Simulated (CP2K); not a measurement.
**[CuP2H6]+ (SMILES [PH3]->[Cu+]<-[PH3]): GFN2-xTB**

What is the vertical ionisation energy of [CuP2H6]+ at GFN2-xTB? 

The calculation is run with CP2K 2026.2.

5 further runs of the same task are left out: 5 set aside as unsound or not needed.

### 1 Starting point

[CuP2H6]+: 9 atoms, total charge +1, spin state singlet. As SMILES, `[PH3]->[Cu+]<-[PH3]`. Geometry: a GFN2-xTB relaxation, a rough one for these elements and not checked as a minimum.

Bond lengths: Cu1–P2 2.326 Å, Cu1–P6 2.326 Å, P2–H3 1.378 Å, P2–H4 1.377 Å, P2–H5 1.378 Å, P6–H7 1.378 Å, P6–H8 1.379 Å, P6–H9 1.378 Å. Some angles: P2–Cu1–P6 179.3°, Cu1–P2–H3 119.5°, Cu1–P2–H4 119.5°, Cu1–P2–H5 120.1°, Cu1–P6–H7 119.9°, Cu1–P6–H8 119.7°, Cu1–P6–H9 119.5°, H3–P2–H4 97.6°, H3–P2–H5 97.5°, H4–P2–H5 97.5°.

### 2 Energy and gradient at GFN2-xTB

File molecule.pdb:

```
HETATM    1 Cu   MOL A   1       0.007   0.016   0.000  1.00  0.00          CU
HETATM    2 P    MOL A   1       0.000  -0.012   2.326  1.00  0.00           P
HETATM    3 H    MOL A   1       0.787  -0.923   2.997  1.00  0.00           H
HETATM    4 H    MOL A   1      -1.177  -0.258   2.998  1.00  0.00           H
HETATM    5 H    MOL A   1       0.380   1.109   3.031  1.00  0.00           H
HETATM    6 P    MOL A   1       0.003   0.018  -2.326  1.00  0.00           P
HETATM    7 H    MOL A   1       1.154   0.334  -3.014  1.00  0.00           H
HETATM    8 H    MOL A   1      -0.852   0.858  -3.007  1.00  0.00           H
HETATM    9 H    MOL A   1      -0.302  -1.142  -3.005  1.00  0.00           H
END
```

File job.inp:

```
&GLOBAL
 PROJECT job
 RUN_TYPE ENERGY_FORCE
 PRINT_LEVEL MEDIUM
&END GLOBAL

&FORCE_EVAL
 METHOD Quickstep
 &DFT
  CHARGE 1
  MULTIPLICITY 1
  &QS
   METHOD XTB
   EPS_DEFAULT 1.0E-10
   &XTB
    GFN_TYPE TBLITE
    &TBLITE
     METHOD GFN2
    &END TBLITE
    CHECK_ATOMIC_CHARGES F
   &END XTB
  &END QS
  &POISSON
   PERIODIC NONE
   POISSON_SOLVER ANALYTIC
  &END POISSON
  &SCF
   SCF_GUESS ATOMIC
   EPS_SCF 1.0E-06
   MAX_SCF 150
   ADDED_MOS 2
   &DIAGONALIZATION
    ALGORITHM STANDARD
   &END DIAGONALIZATION
   &MIXING
    METHOD DIRECT_P_MIXING
    ALPHA 0.4
   &END MIXING
   &SMEAR ON
    METHOD FERMI_DIRAC
    ELECTRONIC_TEMPERATURE [K] 300
   &END SMEAR
  &END SCF
  &PRINT
   &MOMENTS
    PERIODIC F
    REFERENCE COM
    MAX_MOMENT 1
   &END MOMENTS
   &MO ON
    ENERGIES T
    OCCUPATION_NUMBERS T
    NDIGITS 6
    &EACH
     QS_SCF 0
    &END EACH
    ADD_LAST NUMERIC
   &END MO
   &HIRSHFELD OFF
   &END HIRSHFELD
  &END PRINT
 &END DFT
 &SUBSYS
  &CELL
   ABC [angstrom] 14.3 14.3 18
   PERIODIC NONE
  &END CELL
  &TOPOLOGY
   COORD_FILE_NAME molecule.pdb
   COORD_FILE_FORMAT PDB
   CONN_FILE_FORMAT OFF
   &CENTER_COORDINATES
   &END CENTER_COORDINATES
  &END TOPOLOGY
 &END SUBSYS
 &PRINT
  &FORCES ON
  &END FORCES
 &END PRINT
&END FORCE_EVAL
```

Run with:

```bash
$ OMP_NUM_THREADS=1 cp2k.psmp -i job.inp > job.out 2>&1
```

Log:

```text
CP2K| version string:                                       CP2K version 2026.2
 CP2K| Input file name                                                   job.inp

 GLOBAL| Basis set file name                                           BASIS_SET
 GLOBAL| Potential file name                                           POTENTIAL
 GLOBAL| Coordinate file name                                       molecule.pdb
 GLOBAL| Method name                                                        CP2K
 GLOBAL| Project name                                                        job
 GLOBAL| Run type                                                   ENERGY_FORCE
 GLOBAL| FFT library                                                       FFTW3
 GLOBAL| Diagonalization library                                       ScaLAPACK
 GLOBAL| Global print level                                               MEDIUM
 GLOBAL| Total number of message passing processes                             1
 GLOBAL| Number of threads for this process                                    1
 GLOBAL| CPU model name                          Intel(R) Xeon(R) Platinum 8488C

 CELL| Volume [angstrom^3]:                                          3680.820000
 CELL| Vector a [angstrom]:      14.300     0.000     0.000   |a| =    14.300000
 CELL| Vector b [angstrom]:       0.000    14.300     0.000   |b| =    14.300000
 CELL| Vector c [angstrom]:       0.000     0.000    18.000   |c| =    18.000000
 CELL| Angle (b,c), alpha [degree]:                                    90.000000
 CELL| Angle (a,c), beta  [degree]:                                    90.000000
 CELL| Angle (a,b), gamma [degree]:                                    90.000000
 CELL| Numerically orthorhombic:                                             YES
 CELL| Periodicity                                                          NONE

                  #####   #####        #     #   #     #       #
                 #     # #     #      #    ##### #     #   # #####  ####
                 #     # #           #       #   ###   #       #   #    #
                 #     #  #####     #        #   #  #  #   #   #   ######
                 #   # #       #   #         #   #   # #   #   #   #
                 #    #  #     #  #          #   #  #  # # #   #    #   #
                  #### #  #####  #           #   ###   ##  #   #     ###

                                   GFN2-xTB
                                 Version 0.0

 xTB| Parameter file                                             xTB1_parameters
 xTB| Basis expansion STO-NG                                                   6
 xTB| Basis expansion STO-NG for Hydrogen                                      4
 xTB| Repulsive pair potential accuracy                               0.1000E-09
 xTB| Repulsive enhancement factor                                      0.000000
 xTB| Halogen interaction potential                                            T
 xTB| Halogen interaction potential cutoff radius                         20.000
 xTB| Nonbonded interactions                                                   F
 xTB| vdW potential type:                                              DFTD3(BJ)
 xTB| D3 Dispersion: Parameter                                         dftd3.dat
 xTB| Huckel constants ks kp kd                        1.850     2.250     2.000
 xTB| Huckel constants ksp k2sh                                  2.080     2.850
 xTB| Mataga-Nishimoto exponent                                            2.000
 xTB| Repulsion potential exponent                                         1.500
 xTB| Coordination number scaling kcn(s) kcn(p) kc     0.006    -0.003    -0.005
 xTB| Electronegativity scaling                                           -0.007
 xTB| Halogen potential scaling kxr kx2                          1.300     0.440
 xTB| SCC mixer:                                                       AUTO
 xTB| tblite accuracy:                                                 1.000E+00
 xTB| tblite SCC mixer damping:                                            0.400
 xTB| tblite SCC mixer iterations:                                           250
 xTB| tblite SCC mixer memory:                                               250
 xTB| tblite SCC mixer solver:                                         GVD
 xTB| tblite SCC mixer omega0:                                         1.000E-02
 xTB| tblite SCC mixer min weight:                                     1.000E+00
 xTB| tblite SCC mixer max weight:                                     1.000E+05
 xTB| tblite SCC mixer weight factor:                                  1.000E-02

 ATOMIC KIND INFORMATION

  1. Atomic kind: CU                                    Number of atoms:       1

     Orbital Basis Set                                                 CU_STO-4G

       Number of orbital shell sets:                                           3
       Number of orbital shells:                                               3
       Number of primitive Cartesian functions:                               11
       Number of Cartesian basis functions:                                   10
       Number of spherical basis functions:                                    9
       Norm type:                                                              3

     AE Potential information for                                         Copper
       Gaussian exponent of the core charge distribution:               1.461027
       Electronic configuration (s p d ...):                       1   0  10   0

  2. Atomic kind: P                                     Number of atoms:       2

     Orbital Basis Set                                                 P _STO-4G

       Number of orbital shell sets:                                           3
       Number of orbital shells:                                               3
       Number of primitive Cartesian functions:                               11
       Number of Cartesian basis functions:                                   10
       Number of spherical basis functions:                                    9
       Norm type:                                                              3

     AE Potential information for                                     Phosphorus
       Gaussian exponent of the core charge distribution:               1.779993
       Electronic configuration (s p d ...):                       2   3   0   0

  3. Atomic kind: H                                     Number of atoms:       6

     Orbital Basis Set                                                 H _STO-3G

       Number of orbital shell sets:                                           1
       Number of orbital shells:                                               1
       Number of primitive Cartesian functions:                                3
       Number of Cartesian basis functions:                                    1
       Number of spherical basis functions:                                    1
       Norm type:                                                              3

     AE Potential information for                                       Hydrogen
       Gaussian exponent of the core charge distribution:              12.500000
       Electronic configuration (s p d ...):                       1   0   0   0

 MOLECULE KIND INFORMATION

 All atoms are their own molecule, skipping detailed information

 TOTAL NUMBERS AND MAXIMUM NUMBERS

  Total number of            - Atomic kinds:                                   3
                             - Atoms:                                          9
                             - Shell sets:                                    15
                             - Shells:                                        15
                             - Primitive Cartesian functions:                 51
                             - Cartesian basis functions:                     36
                             - Spherical basis functions:                     33

  Maximum angular momentum of the orbital basis functions:                     2

 MODULE QUICKSTEP: ATOMIC COORDINATES IN ANGSTROM

   Atom Kind Element         X             Y             Z       Z(eff)     Mass
      1    1 CU   29      7.168500      7.182500      8.991500  11.0000  63.5460
      2    2 P    15      7.161500      7.154500     11.317500   5.0000  30.9738
      3    3 H     1      7.948500      6.243500     11.988500   1.0000   1.0079
[... 5 lines of this table left out ...]
      9    3 H     1      6.859500      6.024500      5.986500   1.0000   1.0079

 SCF PARAMETERS         Density guess:                                    ATOMIC
                        --------------------------------------------------------
                        max_scf:                                             150
                        max_scf_history:                                       0
                        max_diis:                                              4
                        --------------------------------------------------------
                        eps_scf:                                        1.00E-06
                        eps_scf_history:                                0.00E+00
                        eps_diis:                                       1.00E-01
                        eps_eigval:                                     1.00E-05
                        --------------------------------------------------------
                        level_shift [a.u.]:                             0.000000
                        added MOs                                        20    0
                        --------------------------------------------------------
                        Mixing method:                           DIRECT_P_MIXING
                        --------------------------------------------------------
                        Smear method:                                FERMI_DIRAC
                        Electronic temperature [K]:                        300.0
                        Electronic temperature [a.u.]:                  9.50E-04
                        Accuracy threshold:                             1.00E-10
                        --------------------------------------------------------
                        No outer SCF

 PW_GRID| Information for grid number                                          1
 PW_GRID| Cutoff [a.u.]                                                      1.0
 PW_GRID| spherical cutoff:                                                   NO
 PW_GRID|   Bounds   1             -7       7                Points:          15
 PW_GRID|   Bounds   2             -7       7                Points:          15
 PW_GRID|   Bounds   3             -7       7                Points:          15
 PW_GRID| Volume element (a.u.^3)   7.360         Volume (a.u.^3)     24839.4049
 PW_GRID| Grid span                                                    FULLSPACE

 POISSON| Solver                                                        ANALYTIC
 POISSON| Periodicity                                                       NONE

 Extrapolation method: initial_guess

 Number of electrons:                                                         26
 Number of occupied orbitals:                                                 13
 Number of molecular orbitals:                                                33

 Number of orbital functions:                                                 33
 Number of independent orbital functions:                                     33

 SCF WAVEFUNCTION OPTIMIZATION

  Step     Update method      Time    Convergence         Total energy    Change
  ------------------------------------------------------------------------------
     1 TBLite/Diag 0.40E+00    0.0     0.09663854       -11.5893312576 -1.16E+01
     2 TBLite/Diag 0.40E+00    0.0     0.01412497       -11.5914203515 -2.09E-03
     3 TBLite/Diag 0.40E+00    0.0     0.03637896       -11.5936750538 -2.25E-03
     4 TBLite/Diag 0.40E+00    0.0     0.01230083       -11.5940746882 -4.00E-04
     5 TBLite/Diag 0.40E+00    0.0     0.00243066       -11.5941254246 -5.07E-05
     6 TBLite/Diag 0.40E+00    0.0     0.00051579       -11.5941318675 -6.44E-06
     7 TBLite/Diag 0.40E+00    0.0     0.00021369       -11.5941312183  6.49E-07
     8 TBLite/Diag 0.40E+00    0.0     0.00002852       -11.5941306857  5.33E-07
     9 TBLite/Diag 0.40E+00    0.0     0.00000674       -11.5941307758 -9.01E-08
    10 TBLite/Diag 0.40E+00    0.0     0.00000239       -11.5941307115  6.42E-08
    11 TBLite/Diag 0.40E+00    0.0     0.00000038       -11.5941307200 -8.48E-09

  *** SCF run converged in    11 steps ***

  Core Hamiltonian energy:                                    -11.71392704253856
  Repulsive potential energy:                                   0.06764100715735
  Electrostatic energy:                                         0.05622692226197
  Self-consistent dispersion energy:                           -0.00407028996629
  Non-self consistent dispersion energy:                       -0.00000131693841
  Correction for halogen bonding:                               0.00000000000000
  Electronic entropic energy:                                  -0.00000000000000
  Fermi energy:                                                -0.41119862621541

  Total energy:                                               -11.59413072002394
  Total energy (extrapolated to T->0):                        -11.59413072002394

 MULLIKEN POPULATION ANALYSIS

  # Atom   Element   Kind        Atomic population                    Net charge
       1     CU         1                10.958504                      0.041496
       2     P          2                 4.814623                      0.185377
       6     P          2                 4.814438                      0.185562
[... 5 lines of this table left out ...]
       9     H          3                 0.902329                      0.097671
 # Total charge                          26.000000                      1.000000

 TB_DIPOLE| Dipole type                                             non-periodic
 TB_DIPOLE| Ref. Point [Bohr]      13.54085414      13.55968007      16.99147252
 TB_DIPOLE| Moment [a.u.]          -0.00680906      -0.01578029      -0.00010383
 TB_DIPOLE| Moment [Debye]         -0.01730690      -0.04010950      -0.00026391
 TB_DIPOLE| Derivative [a.u.]       0.00000000       0.00000000       0.00000000

 MO| EIGENVALUES AND OCCUPATION NUMBERS
 MO|
 MO|  Index      Eigenvalue [a.u.]        Eigenvalue [eV]             Occupation
 MO|      1              -0.870688             -23.692628               2.000000
 MO|      2              -0.846851             -23.043987               2.000000
 MO|      3              -0.651887             -17.738734               2.000000
[... 29 lines of this table left out ...]
 MO|     33               0.900046              24.491484               0.000000
 MO| Sum:                                                              26.000000
 MO| E(Fermi):           -0.411199 a.u.        -11.189284 eV
 MO| Band gap:            0.167456 a.u.          4.556722 eV

 ENERGY| Total FORCE_EVAL ( QS ) energy [hartree]            -11.594130720023937

 FORCES| Atomic forces [hartree/bohr]
 FORCES|   Atom     x               y               z               |f|
 FORCES|      1 -3.23503448E-05 -1.30729832E-04  2.62341098E-05   1.37204455E-04
 FORCES|      2  2.20307216E-04 -1.04540147E-04  4.44219344E-03   4.44888148E-03
 FORCES|      3 -7.93866268E-05  5.13766411E-05 -1.27274248E-03   1.27625045E-03
[... 6 lines of this table left out ...]
 FORCES| Sum    -1.63728081E-16  7.03782735E-17  4.40186082E-17
 FORCES| Total atomic force                                       1.83569125E-16

 MEMORY| Estimated peak process memory [MiB]                                 189

 -------------------------------------------------------------------------------
 ----                             MULTIGRID INFO                            ----
 -------------------------------------------------------------------------------
 total grid count     :           650              cutoff [a.u.]            1.00

 -------------------------------------------------------------------------------
 -                                                                             -
 -                                T I M I N G                                  -
 -                                                                             -
 -------------------------------------------------------------------------------
 SUBROUTINE                       CALLS  ASD         SELF TIME        TOTAL TIME
                                MAXIMUM       AVERAGE  MAXIMUM  AVERAGE  MAXIMUM
 CP2K                                 1  1.0    0.005    0.005    0.051    0.051
 qs_forces                            1  2.0    0.000    0.000    0.038    0.038
 qs_energies                          1  3.0    0.000    0.000    0.035    0.035
 scf_env_do_scf                       1  4.0    0.000    0.000    0.029    0.029
 scf_env_do_scf_inner_loop           11  5.0    0.002    0.002    0.029    0.029
 qs_scf_new_mos                      11  6.0    0.000    0.000    0.018    0.018
 cp_dbcsr_plus_fm_fm_t               13  7.8    0.000    0.000    0.010    0.010
 calculate_dm_sparse                 12  7.0    0.000    0.000    0.009    0.009
 rebuild_ks_matrix                   12  6.8    0.000    0.000    0.008    0.008
 build_tblite_ks_matrix              12  7.8    0.008    0.008    0.008    0.008
 qs_ks_update_qs_env                 11  6.0    0.000    0.000    0.007    0.007
 dbcsr_multiply_generic              13  8.8    0.000    0.000    0.007    0.007
 copy_dbcsr_to_fm                    23  7.3    0.000    0.000    0.004    0.004
 eigensolver                         12  7.0    0.000    0.000    0.004    0.004
 qs_init_subsys                       1  2.0    0.001    0.001    0.004    0.004
 -------------------------------------------------------------------------------

 -------------------------------------------------------------------------------
```

Run time: 1.2 s. Hardware: 1 thread of Intel Xeon Platinum 8488C (Sapphire Rapids), shared host; peak memory 0.19 GiB.

(Continued in part 2 of 2.)
